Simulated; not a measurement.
# In3C5: one candidate of a structure search, part 3 of 4

Aim: relax a trial structure of In3C5 and see where it ends.

DFT PBE, scalar-relativistic, plane waves, PAW.

## (5) Spin check on a coarse mesh

input.yaml

```yaml
crystal:
  lattice:
    - [4.6702685918, 0.0, 0.0]
    - [0.0, 4.6702685918, 0.0]
    - [0.0, 0.0, 4.6702685918]
  atoms:
    - { symbol: In, position: [0.5, 0.0, 0.0] }
    - { symbol: In, position: [0.0, 0.5, 0.0] }
    - { symbol: In, position: [0.0, 0.0, 0.5] }
    - { symbol: C, position: [0.0, 0.0, 0.0], spin: 1.0 }
    - { symbol: C, position: [0.0, 0.5, 0.5], spin: 1.0 }
    - { symbol: C, position: [0.5, 0.0, 0.5], spin: 1.0 }
    - { symbol: C, position: [0.5, 0.5, 0.0], spin: 1.0 }
    - { symbol: C, position: [0.5, 0.5, 0.5], spin: 1.0 }
basis:
  ecutwfc: 420
kpoints:
  mp_grid: { grid: [4, 4, 4] }
hamiltonian:
  xc: pbe
scf:
  occupations: { method: gaussian, width: 0.1 }
  lower_state_search: "off"
output:
  forces: true
  stress: true
  eigenvalues: true
  populations: true
magnetization:
  spin_polarized: true
```

Launch:

```
$ dft run input.yaml --threads 1 --pin off --max-ram 2560MiB --backend cpu --events-out ev --progress --plain --runs-dir out
```

Output, cut to the lines that bear on the results:

```text
[...]
SCF converged after 20 iterations
Magnetization: 0.0000 μB (29.5000 up, 29.5000 down)
Absolute magnetization: 0.0000 μB (∫|ρ↑−ρ↓|, with the PAW one-centre terms)
Spin contamination: 0.0000 ħ² per cell (⟨S²⟩ above its minimum at these occupations)
[...]
Free energy (F): -18029.916484 eV
[...]
E sigma→0 (E₀):  -18029.905778 eV
Entropy (-TS):   -0.021413 eV (-2.677 meV/atom)
Fermi energy:    10.876024 eV
[...]
  P = ⅓ Tr σ = -0.1787 GPa (-1.787 kbar)
--- Band table (eV; the first three rows and the last of 20) ---
[...]
--- Löwdin populations: 8 sites ---
  site symbol       q [e]    m [muB]
     0     In     12.1894    -0.0000
     1     In     12.1894    -0.0000
     2     In     12.1894    -0.0000
     3      C      4.7483     0.0000
     4      C      4.4958     0.0000
     5      C      4.4958     0.0000
     6      C      4.4958     0.0000
     7      C      4.0667     0.0000
  spilling = 0.002195 (of n_electrons = 59.000000)
```

Wall time 15 s (1 thread of Intel Xeon at 2.70GHz, shared host); peak memory 0.42 GiB.

Per atom:

```
atom  Löwdin electrons
 In1             12.19
 In2             12.19
 In3             12.19
  C4              4.75
  C5              4.50
  C6              4.50
  C7              4.50
  C8              4.07
```

The same cell is solved with trial moments on C. The largest site moment that stays is 0.00 μB and the cell's total 0.00 μB. The workflow keeps spin only above 0.25 μB on a site, so the next run goes without spin.

## (6) Relaxation on the finer mesh

The end of the coarse run is made exact in the group found at a tolerance of 0.06 Å and reduced to its primitive cell.

input.yaml

```yaml
crystal:
  lattice:
    - [4.6702685918, 0.0, 0.0]
    - [0.0, 4.6702685918, 0.0]
    - [0.0, 0.0, 4.6702685918]
  atoms:
    - { symbol: In, position: [0.5, 0.0, 0.0] }
    - { symbol: In, position: [0.0, 0.5, 0.0] }
    - { symbol: In, position: [0.0, 0.0, 0.5] }
    - { symbol: C, position: [0.0, 0.0, 0.0] }
    - { symbol: C, position: [0.0, 0.5, 0.5] }
    - { symbol: C, position: [0.5, 0.0, 0.5] }
    - { symbol: C, position: [0.5, 0.5, 0.0] }
    - { symbol: C, position: [0.5, 0.5, 0.5] }
basis:
  ecutwfc: 420
kpoints:
  mp_grid: { grid: [8, 8, 8] }
hamiltonian:
  xc: pbe
scf:
  occupations: { method: gaussian, width: 0.1 }
output:
  forces: true
  stress: true
  eigenvalues: true
  write_density: true
  write_potential: true
  elf: true
  volumetric_format: npy
relax:
  adjacent_minimum: "off"
  f_tol: 0.01
  max_steps: 80
  cell: { stress_tol: 0.05 }
```

Launch:

```
$ dft run input.yaml --threads 1 --pin off --max-ram 2560MiB --backend cpu --events-out ev --progress --plain --runs-dir out
```

Output:

```text
Warning: RAYON_NUM_THREADS=1 ignored (pool sized by the plan → 1); use --threads N
Engine: dft, x86_64-unknown-linux-gnu
Pseudopotentials: kind: paw
Pseudopotential: In, paw, valence charge 13, recommended cutoff 420 eV (normal), In.paw
Pseudopotential: C, paw, valence charge 4, recommended cutoff 420 eV (normal), C.paw
Functional definition: PBE
  parameter kappa = 0.804
  parameter beta = 0.06672455060314922
  exchange = pbe_x(kappa = kappa, mu = beta*pi^2/3)
  correlation = pbe_c(beta = beta)
Crystal: 8 atoms, lattice volume = 101.865 Å³
Basis set: ecut = 420 eV, 1935 PW (Γ), exchange–correlation on 64×64×64 points (8 copies of the dense FFT grid, shifted against one another)
Bands: 38, of which v1, the nominal top of the filled ones, is band 30 counted from 1 (29 counted from 0)
Symmetry: 48 space group operations
Space group: Pm-3m (ITA 221), of the structure as read, at distance tolerance 4.7e-5 Å
k-points: 35 of 512
Non-local potential: In, projectors of the file, l = 0: 2, l = 1: 2, l = 2: 2, l = 3: 2
Non-local potential: C, projectors of the file, l = 0: 2, l = 1: 2, l = 2: 1
PAW form: soft (Blöchl's): semilocal exchange-correlation on the pseudo side does not see the compensation charge
PAW one-centre angular grid: In, 590 points (default); XC on 64 Gauss nodes
PAW one-centre angular grid: C, 110 points (default); XC on 64 Gauss nodes
Initial density: superposition of atomic densities (neutral atoms: chi_scale 0, normalization atom), corrected by the library's trained network
Initial wavefunctions: pseudopotential atomic-orbital guess
Functional: x = pbe(κ = 0.804, μ = 0.2195149727645171), c = pbe(β = 0.06672455060314922)
SCF iter   1: F=—  HF=-18029.963347 eV  |F-HF|=—  |Δ(HF+E_count)|=         —  Δρ=6.06e-3  dr2=7.05e-2  ethr=1.77e-3  ⟨swp⟩=7.3  Hψ=5313  notcnv=0  defer=10
preconditioner: auto → Kerker (q_TF=auto, 2.491 Å⁻¹)  [metal: Δε(μ)=0.036 eV  Ē_g=12.893 eV  σ=0.100 eV  W_gap=0.20  n_scr=26 (ndim 8)  ℏωp=28.3 eV  f_vac=0.000  D(μ)=2.84/eV (n_scr^D=18)]
SCF iter   2: F=—  HF=-18029.956567 eV  |F-HF|=—  |Δ(HF+E_count)|=   6.78e-3  Δρ=3.16e-3  dr2=1.97e-2  ethr=1.20e-4  ⟨swp⟩=1.0  Hψ=1610  notcnv=0  defer=18
SCF iter   3: F=—  HF=-18029.954218 eV  |F-HF|=—  |Δ(HF+E_count)|=   2.35e-3  Δρ=3.42e-4  dr2=1.04e-4  ethr=3.34e-5  ⟨swp⟩=1.9  Hψ=1382  notcnv=0  defer=20
SCF iter   4: F=—  HF=-18029.954243 eV  |F-HF|=—  |Δ(HF+E_count)|=   2.47e-5  Δρ=5.11e-5  dr2=2.53e-6  ethr=1.76e-7  ⟨swp⟩=2.0  Hψ=1726  notcnv=0  defer=20
SCF iter   5: F=—  HF=-18029.954326 eV  |F-HF|=—  |Δ(HF+E_count)|=   8.30e-5  Δρ=1.82e-5  dr2=3.53e-7  ethr=4.29e-9  ⟨swp⟩=2.1  Hψ=2166  notcnv=0  defer=20
SCF iter   6: F=-18029.954326 eV  HF=-18029.954326 eV  |F-HF|=5.46e-9  |Δ(HF+E_count)|=   1.00e-7  Δρ=5.25e-6  dr2=3.55e-8  ethr=1.69e-10  ⟨swp⟩=13.0  Hψ=8893  notcnv=0
SCF 1 converged in 6 iterations: F = -18029.954326 eV  dr2 = 3.55e-8
relax step   1: F+E_penalty+E_count = -18029.95432603 eV  Δ(F+E_penalty+E_count) = +0.000e0 eV  max|allowed force component| = 1.947e-29 eV/Å  Δτ_max = 0.0000 Å  P = -0.695 GPa  Ω = 101.865 Å³  (6 SCF iters, dr2 threshold 1.00e-7 eV, accepted)
Crystal: 8 atoms, lattice volume = 101.192 Å³
Initial density: handed on by an earlier stage of this run
Initial wavefunctions: those handed on with the density
iter 1 solved again at ethr=3.06e-6 eV; its pass at ethr=3.10e-3 eV (dr2=1.81e-3 eV) is discarded
SCF iter   1: F=—  HF=-18029.956999 eV  |F-HF|=—  |Δ(HF+E_count)|=         —  Δρ=1.08e-3  dr2=2.00e-3  ethr=3.06e-6  ⟨swp⟩=2.5  Hψ=6187  notcnv=0
preconditioner: auto → Kerker (q_TF=auto, 2.494 Å⁻¹)  [metal: Δε(μ)=0.048 eV  Ē_g=12.937 eV  σ=0.100 eV  W_gap=0.26  n_scr=26 (ndim 8)  ℏωp=28.4 eV  f_vac=0.000  D(μ)=2.71/eV (n_scr^D=18)]
SCF iter   2: F=—  HF=-18029.956725 eV  |F-HF|=—  |Δ(HF+E_count)|=   2.74e-4  Δρ=5.62e-4  dr2=5.69e-4  ethr=3.06e-6  ⟨swp⟩=1.1  Hψ=1332  notcnv=0
SCF iter   3: F=—  HF=-18029.956717 eV  |F-HF|=—  |Δ(HF+E_count)|=   8.32e-6  Δρ=7.16e-5  dr2=4.18e-6  ethr=9.65e-7  ⟨swp⟩=2.0  Hψ=1661  notcnv=0
iter 4 did not close the SCF: its close was put off for the readings that it lacked (scf_convergence_deferred on its scf_iter line)
SCF iter   4: F=-18029.956718 eV  HF=-18029.956718 eV  |F-HF|=2.34e-8  |Δ(HF+E_count)|=   9.08e-7  Δρ=1.28e-5  dr2=1.98e-7  ethr=7.08e-9  ⟨swp⟩=2.0  Hψ=1771  notcnv=0
iter 5 did not close the SCF: its close was put off for the readings that it lacked (scf_convergence_deferred on its scf_iter line)
SCF iter   5: F=-18029.956718 eV  HF=-18029.956718 eV  |F-HF|=6.28e-9  |Δ(HF+E_count)|=   3.47e-8  Δρ=4.33e-6  dr2=2.36e-8  ethr=3.35e-10  ⟨swp⟩=2.5  Hψ=2380  notcnv=0
SCF iter   6: F=-18029.956718 eV  HF=-18029.956718 eV  |F-HF|=1.86e-10  |Δ(HF+E_count)|=   2.15e-9  Δρ=1.43e-6  dr2=2.00e-9  ethr=4.00e-11  ⟨swp⟩=6.1  Hψ=7964  notcnv=0
SCF 2 converged in 6 iterations: F = -18029.956718 eV  dr2 = 2.00e-9
relax step   2: F+E_penalty+E_count = -18029.95671766 eV  Δ(F+E_penalty+E_count) = -2.392e-3 eV  max|allowed force component| = 1.288e-29 eV/Å  Δτ_max = 0.0000 Å  P = +0.184 GPa  Ω = 101.192 Å³  energy of the carried Pulay correction = +1.305e-3 eV  (6 SCF iters, dr2 threshold 8.00e-7 eV, accepted)
Crystal: 8 atoms, lattice volume = 101.331 Å³
iter 1 solved again at ethr=1.36e-7 eV; its pass at ethr=3.10e-3 eV (dr2=8.00e-5 eV) is discarded
SCF iter   1: F=—  HF=-18029.956450 eV  |F-HF|=—  |Δ(HF+E_count)|=         —  Δρ=2.27e-4  dr2=8.86e-5  ethr=1.36e-7  ⟨swp⟩=2.7  Hψ=6101  notcnv=0
preconditioner: auto → Kerker (q_TF=auto, 2.493 Å⁻¹)  [metal: Δε(μ)=0.048 eV  Ē_g=12.934 eV  σ=0.100 eV  W_gap=0.26  n_scr=26 (ndim 8)  ℏωp=28.3 eV  f_vac=0.000  D(μ)=2.73/eV (n_scr^D=18)]
SCF iter   2: F=—  HF=-18029.956530 eV  |F-HF|=—  |Δ(HF+E_count)|=   7.99e-5  Δρ=1.17e-4  dr2=2.49e-5  ethr=1.36e-7  ⟨swp⟩=1.1  Hψ=1332  notcnv=0
SCF iter   3: F=—  HF=-18029.956525 eV  |F-HF|=—  |Δ(HF+E_count)|=   4.49e-6  Δρ=1.48e-5  dr2=1.91e-7  ethr=4.23e-8  ⟨swp⟩=2.0  Hψ=1644  notcnv=0
iter 4 did not close the SCF: its close was put off for the readings that it lacked (scf_convergence_deferred on its scf_iter line)
SCF iter   4: F=-18029.956525 eV  HF=-18029.956525 eV  |F-HF|=1.35e-9  |Δ(HF+E_count)|=   3.80e-8  Δρ=2.31e-6  dr2=5.63e-9  ethr=3.24e-10  ⟨swp⟩=2.0  Hψ=1708  notcnv=0
iter 5 did not close the SCF: its close was put off for the readings that it lacked (scf_convergence_deferred on its scf_iter line)
SCF iter   5: F=-18029.956525 eV  HF=-18029.956525 eV  |F-HF|=7.64e-11  |Δ(HF+E_count)|=  9.93e-10  Δρ=7.46e-7  dr2=7.37e-10  ethr=9.55e-12  ⟨swp⟩=2.1  Hψ=1969  notcnv=0
SCF iter   6: F=-18029.956525 eV  HF=-18029.956525 eV  |F-HF|=3.64e-12  |Δ(HF+E_count)|=  1.35e-10  Δρ=2.58e-7  dr2=4.90e-11  ethr=1.25e-12  ⟨swp⟩=4.7  Hψ=6748  notcnv=0
SCF 3 converged in 6 iterations: F = -18029.956525 eV  dr2 = 4.90e-11
relax step   3: F+E_penalty+E_count = -18029.95652516 eV  Δ(F+E_penalty+E_count) = +1.925e-4 eV  max|allowed force component| = 3.506e-29 eV/Å  Δτ_max = 0.0000 Å  P = -0.002 GPa  Ω = 101.331 Å³  energy of the carried Pulay correction = +1.033e-3 eV  (6 SCF iters, accepted)
Initial wavefunctions: pseudopotential atomic-orbital guess (no wavefunctions were taken with the density)
iter 1 solved again at ethr=3.30e-8 eV; its pass at ethr=3.10e-3 eV (dr2=1.95e-5 eV) is discarded
SCF iter   1: F=—  HF=-18029.955393 eV  |F-HF|=—  |Δ(HF+E_count)|=         —  Δρ=2.03e-5  dr2=6.86e-8  ethr=3.30e-8  ⟨swp⟩=3.7  Hψ=9155  notcnv=0
preconditioner: auto → Kerker (q_TF=auto, 2.493 Å⁻¹)  [metal: Δε(μ)=0.048 eV  Ē_g=12.933 eV  σ=0.100 eV  W_gap=0.26  n_scr=26 (ndim 8)  ℏωp=28.3 eV  f_vac=0.000  D(μ)=2.72/eV (n_scr^D=18)]
SCF iter   2: F=—  HF=-18029.955490 eV  |F-HF|=—  |Δ(HF+E_count)|=   9.68e-5  Δρ=1.11e-5  dr2=1.86e-8  ethr=1.16e-10  ⟨swp⟩=2.0  Hψ=2375  notcnv=0
SCF iter   3: F=—  HF=-18029.955490 eV  |F-HF|=—  |Δ(HF+E_count)|=   5.54e-8  Δρ=1.43e-6  dr2=9.15e-10  ethr=3.15e-11  ⟨swp⟩=2.9  Hψ=2423  notcnv=0
iter 4 did not close the SCF: its close was put off for the readings that it lacked (scf_convergence_deferred on its scf_iter line)
SCF iter   4: F=-18029.955490 eV  HF=-18029.955490 eV  |F-HF|=1.82e-11  |Δ(HF+E_count)|=  5.93e-10  Δρ=2.48e-7  dr2=4.71e-11  ethr=1.55e-12  ⟨swp⟩=2.7  Hψ=2413  notcnv=0
iter 5 did not close the SCF: its close was put off for the readings that it lacked (scf_convergence_deferred on its scf_iter line)
SCF iter   5: F=-18029.955490 eV  HF=-18029.955490 eV  |F-HF|=0.00e0  |Δ(HF+E_count)|=  3.64e-12  Δρ=5.12e-8  dr2=3.52e-12  ethr=1.00e-12  ⟨swp⟩=1.0  Hψ=1330  notcnv=0
iter 6 did not close the SCF: its close was put off for the readings that it lacked (scf_convergence_deferred on its scf_iter line)
SCF iter   6: F=-18029.955490 eV  HF=-18029.955490 eV  |F-HF|=0.00e0  |Δ(HF+E_count)|=  3.64e-12  Δρ=1.15e-8  dr2=2.17e-13  ethr=1.00e-12  ⟨swp⟩=1.0  Hψ=1330  notcnv=0
iter 7 did not close the SCF: its close was put off for the readings that it lacked (scf_convergence_deferred on its scf_iter line)
SCF iter   7: F=-18029.955490 eV  HF=-18029.955490 eV  |F-HF|=7.28e-12  |Δ(HF+E_count)|=    0.00e0  Δρ=2.48e-9  dr2=7.09e-15  ethr=1.00e-12  ⟨swp⟩=1.0  Hψ=1330  notcnv=0
SCF iter   8: F=-18029.955490 eV  HF=-18029.955490 eV  |F-HF|=3.64e-12  |Δ(HF+E_count)|=  3.64e-12  Δρ=5.81e-10  dr2=3.11e-16  ethr=1.00e-12  ⟨swp⟩=2.9  Hψ=3391  notcnv=0
SCF 4 converged in 8 iterations: F = -18029.955490 eV  dr2 = 3.11e-16
relax step   4: F+E_penalty+E_count = -18029.95549022 eV  Δ(F+E_penalty+E_count) = +1.035e-3 eV  max|allowed force component| = 9.595e-29 eV/Å  Δτ_max = 0.0000 Å  P = -0.010 GPa  Ω = 101.331 Å³  stress off target by 9.75e-3 GPa  SCF on the basis re-selected at this cell (its energy is not comparable with the rows above)  (8 SCF iters)
basis re-selected at this cell: Δ(F+E_penalty+E_count) = +1.035e-3 eV, ΔP = -0.008 GPa vs the last step (what re-selecting the basis moved, of the pressure what is left beyond the Pulay correction that the steps carried, after the strain that the cell walked since its last selection, with what the two solves' SCF thresholds leave and, on support functions, any second-order correction that the steps lacked; it is no measure of the basis error at this ecutwfc). This SCF's stress stands 9.75e-3 GPa from its target on what of the cell is left free (relax.cell.stress_tol is 5.00e-2 GPa) and its largest allowed force component is 9.59e-29 eV/Å (relax.f_tol is 1.00e-2 eV/Å): within both
SCF converged after 8 iterations
Free energy (F): -18029.955490 eV
Harris-Foulkes:  -18029.955490 eV  (|F-HF|=3.64e-12)
Internal energy: -18029.941869 eV  (E = F + TS)
E sigma→0 (E₀):  -18029.948680 eV
Entropy (-TS):   -0.013621 eV (-1.703 meV/atom)
Fermi energy:    10.898792 eV
--- Per-component energies (eV) ---
  E_band       = 76.110960
  E_kinetic    = 1136.525106
  E_local      = -3337.789140  (includes V_loc(G=0)·N_el)
  E_nonlocal   = 1244.384040
  E_hartree    = 1280.757770
  E_xc         = -875.593379
  E_vxc        = -582.498007  (∫ρ·V_xc dr)
  E_paw        = -12961.630884  (= ΣΔE_a)
  E_vpaw       = -946.026678  (= ΣTr[D̂ρ^β])
  E_aug_tail   = 0.000099  (compensation charges beyond the density's cutoff)
  E_ewald      = -4516.595481
  E_smearing   = -0.013621  (= −TS)
  E_closure    = -0.000000  (closes the sum)
  Σ components = -18029.955490   (vs F -18029.955490, Δ=0.00e0)
--- Forces (eV/Å), atoms counted from 1 ---
  atom   1  In    -0.00000000    -0.00000000     0.00000000
  atom   2  In    -0.00000000     0.00000000    -0.00000000
  atom   3  In     0.00000000     0.00000000     0.00000000
  atom   4  C     -0.00000000     0.00000000    -0.00000000
  atom   5  C      0.00000000    -0.00000000    -0.00000000
  atom   6  C      0.00000000     0.00000000     0.00000000
  atom   7  C      0.00000000    -0.00000000     0.00000000
  atom   8  C     -0.00000000     0.00000000     0.00000000
  max |Σ_I F_I| component: 1.08e-28 eV/Å
--- Stress (GPa, compression-positive) ---
       -0.009751      -0.000000      -0.000000
       -0.000000      -0.009751       0.000000
       -0.000000       0.000000      -0.009751
  P = ⅓ Tr σ = -0.0098 GPa (-0.098 kbar)
--- Band table (eV; the first three rows and the last of 35) ---
  k-point 0: bands = ["-4.1542", "-3.6889", "-3.6889", "-3.2277", "-3.2277", "-3.2277", "-2.8849", "-2.8849", "-2.8569", "-2.8569", "-2.8569", "-2.8409", "-2.7665", "-2.6409", "-2.6409", "-2.6409", "2.2427", "2.8464", "2.8464", "5.3020", "5.3020", "5.3020", "5.5386", "8.4258", "8.4258", "8.4258", "8.9591", "8.9591", "8.9591", "11.0300", "11.0300", "11.0300", "11.8977", "11.8977", "14.3588", "16.2444", "16.2444", "16.2444"]
  k-point 1: bands = ["-4.1162", "-3.6782", "-3.6542", "-3.2246", "-3.2108", "-3.2108", "-2.9221", "-2.8858", "-2.8602", "-2.8602", "-2.8601", "-2.7866", "-2.7381", "-2.6679", "-2.6679", "-2.6409", "1.8883", "2.6215", "2.8235", "5.2279", "5.4109", "5.4109", "5.9917", "8.3645", "8.3645", "8.5733", "8.6663", "8.9378", "8.9378", "10.7838", "10.9410", "10.9410", "12.2594", "12.5490", "14.7815", "15.8686", "16.2484", "16.2484"]
  k-point 2: bands = ["-4.0141", "-3.6493", "-3.5602", "-3.2167", "-3.1611", "-3.1611", "-3.0338", "-2.8953", "-2.8698", "-2.8698", "-2.8679", "-2.8376", "-2.7401", "-2.7401", "-2.6408", "-2.4191", "0.8673", "2.6860", "2.7658", "4.6105", "5.7249", "5.7249", "7.1637", "7.9505", "8.0234", "8.0234", "9.0757", "9.0757", "9.1609", "10.3797", "10.6871", "10.6871", "13.2778", "13.9303", "14.8607", "15.7363", "16.2630", "16.2630"]
  k-point 34: bands = ["-3.2779", "-3.2779", "-3.2779", "-3.2569", "-3.2569", "-3.2569", "-3.1802", "-2.9994", "-2.9994", "-2.9994", "-2.8130", "-2.8130", "-2.7260", "-2.7260", "-2.7260", "0.2424", "0.7203", "0.7203", "0.7203", "1.4360", "4.0631", "4.0631", "4.0631", "11.9240", "11.9240", "11.9506", "11.9506", "11.9506", "12.0446", "12.0446", "12.0446", "12.0649", "12.0649", "12.0649", "13.0106", "15.6792", "16.4129", "16.4129"]
--- Relaxed structure (3 steps of the walk, 3 accepted, 1 SCFs on fresh bases) ---
  F+E_penalty+E_count = -18029.95549022 eV   max|allowed force component| = 9.595e-29 eV/Å   (the final SCF, on the basis selected at the relaxed cell)
  cell:  # Å, volume = 101.3315 Å³
    - [4.662098581395272, -9.30866139787164e-34, 1.4444474582904269e-34]
    - [-9.30866139787164e-34, 4.662098581395272, -1.6049416203226965e-35]
    - [1.4444474582904269e-34, -1.6049416203226965e-35, 4.662098581395272]
  atoms:
    - { symbol: In, position: [0.49999999999999994, 2.882309463363424e-47, -1.0739088052283162e-36] }
    - { symbol: In, position: [-4.295635221232436e-37, 0.49999999999999994, -6.443452831336689e-37] }
    - { symbol: In, position: [-4.295635221191382e-37, -8.591270441761085e-37, 0.49999999999999994] }
    - { symbol: C, position: [-4.295635221628952e-37, -1.3380968964839068e-47, 6.443452831323014e-37] }
    - { symbol: C, position: [-4.295635220706943e-37, 0.49999999999999994, 0.49999999999999994] }
    - { symbol: C, position: [0.49999999999999994, 4.2956352208361615e-37, 0.49999999999999994] }
    - { symbol: C, position: [0.49999999999999994, 0.49999999999999994, 1.5034723273200345e-36] }
    - { symbol: C, position: [0.49999999999999994, 0.49999999999999994, 0.49999999999999994] }
```

Run time: 47 s. Hardware: 1 thread of Intel Xeon at 2.70GHz, shared host; peak memory 0.45 GiB.

The steps of the relaxation:

```
step  energy from step 1 (eV/cell)  largest force component (eV/Å)  pressure (GPa)  volume (Å³)
   1                        0.0000                          0.0000           -0.70       101.87
   2                       -0.0024                          0.0000            0.18       101.19
   3                       -0.0022                          0.0000            0.00       101.33
   4                       -0.0012                          0.0000           -0.01       101.33
```

Step 1 is the start. Step 4 repeats the geometry before it on a plane-wave basis chosen anew for that cell, so its energy need not be comparable with the rows above.

|  | before | after | change |
| --- | --- | --- | --- |
| a (Å) | 4.670 | 4.662 | -0.2 % |
| b (Å) | 4.670 | 4.662 | -0.2 % |
| c (Å) | 4.670 | 4.662 | -0.2 % |
| volume (Å³/atom) | 12.73 | 12.67 | -0.5 % |
| shortest distance (Å) | 2.335 | 2.331 | -0.2 % |
| space group (0.01 Å) | Pm-3m | Pm-3m | same |

Forces and stress were held to the start's 48 operations: a distortion of lower symmetry was not tested.

Density in a lattice plane of the grid's cell (edges 4.66 and 4.66 Å, at 0.000 of the third edge), which holds In and C.

Ten even steps from '0' (0.15 e/Å³) to '9' (13.14 e/Å³):
```
110000000246764200000001
000000000123432100000000
000000000001110000000000
000000000000000000000000
000000000000000000000000
000000000000000000000000
110000000000000000000001
432100000000100000000123
764200000011111000000246
985200000011111000000258
764200000011111000000246
432100000000100000000123
110000000000000000000001
000000000000000000000000
000000000000000000000000
000000000000000000000000
000000000001110000000000
000000000123432100000000
110000000246764200000001
111000000258985200000011
```
Columns run along the first of these edges and rows up along the second, over one cell in 24 and 20 even steps from the bottom left corner. Atoms in the plane (fractional): In at (0.50, 1.00), In at (1.00, 0.50), C at (1.00, 0.00), C at (0.50, 0.50).

ELF in the same plane.

Ten even steps from ' ' (0.00) to '@' (0.84):
```
::==##@@@@**--::::..          ..::::--**@@@@##==
##%%@@@@%%++--::::::..      ..::::::--++%%@@@@%%
@@@@@@%%**==::..::::::::::::::::::..::==**%%@@@@
####**++==--::....::::::::::::::....::--==++**##
------::::::..::::--------------::::..::::::----
::::::::....::--==**##########**==--::....::::::
::::::::::::::++##%%@@@@@@@@@@%%##++::::::::::::
    ..::::::--**@@@@@@%%%%%%@@@@@@**--::::::..  
      ..::::--##@@@@%%++--++%%@@@@##--::::..    
      ..::::--##@@@@##::  ::##@@@@##--::::..    
      ..::::--##@@@@%%++--++%%@@@@##--::::..    
    ..::::::--**@@@@@@%%%%%%@@@@@@**--::::::..  
::::::::::::::++##%%@@@@@@@@@@%%##++::::::::::::
::::::::....::--==**##########**==--::....::::::
------::::::..::::--------------::::..::::::----
####**++==--::....::::::::::::::....::--==++**##
@@@@@@%%**==::..::::::::::::::::::..::==**%%@@@@
##%%@@@@%%++--::::::..      ..::::::--++%%@@@@%%
::==##@@@@**--::::..          ..::::--**@@@@##==
  ..**@@@@**--::::..          ..::::--**@@@@**..
```
Columns run along the first of these edges and rows up along the second, over one cell in 24 and 20 even steps from the bottom left corner. Atoms in the plane (fractional): In at (0.50, 1.00), In at (1.00, 0.50), C at (1.00, 0.00), C at (0.50, 0.50).

Both are smooth fields of the valence electrons: close to the nuclei they are not physical.

Maxima of ELF outside the ion cores: 0.85 beside C, off the lines to its neighbours, 0.7 Å from C; 0.84 on the C–In line, 0.8 Å from C; 0.82 in the shell around C, 0.6 Å from C.

[end of part 3 of 4]
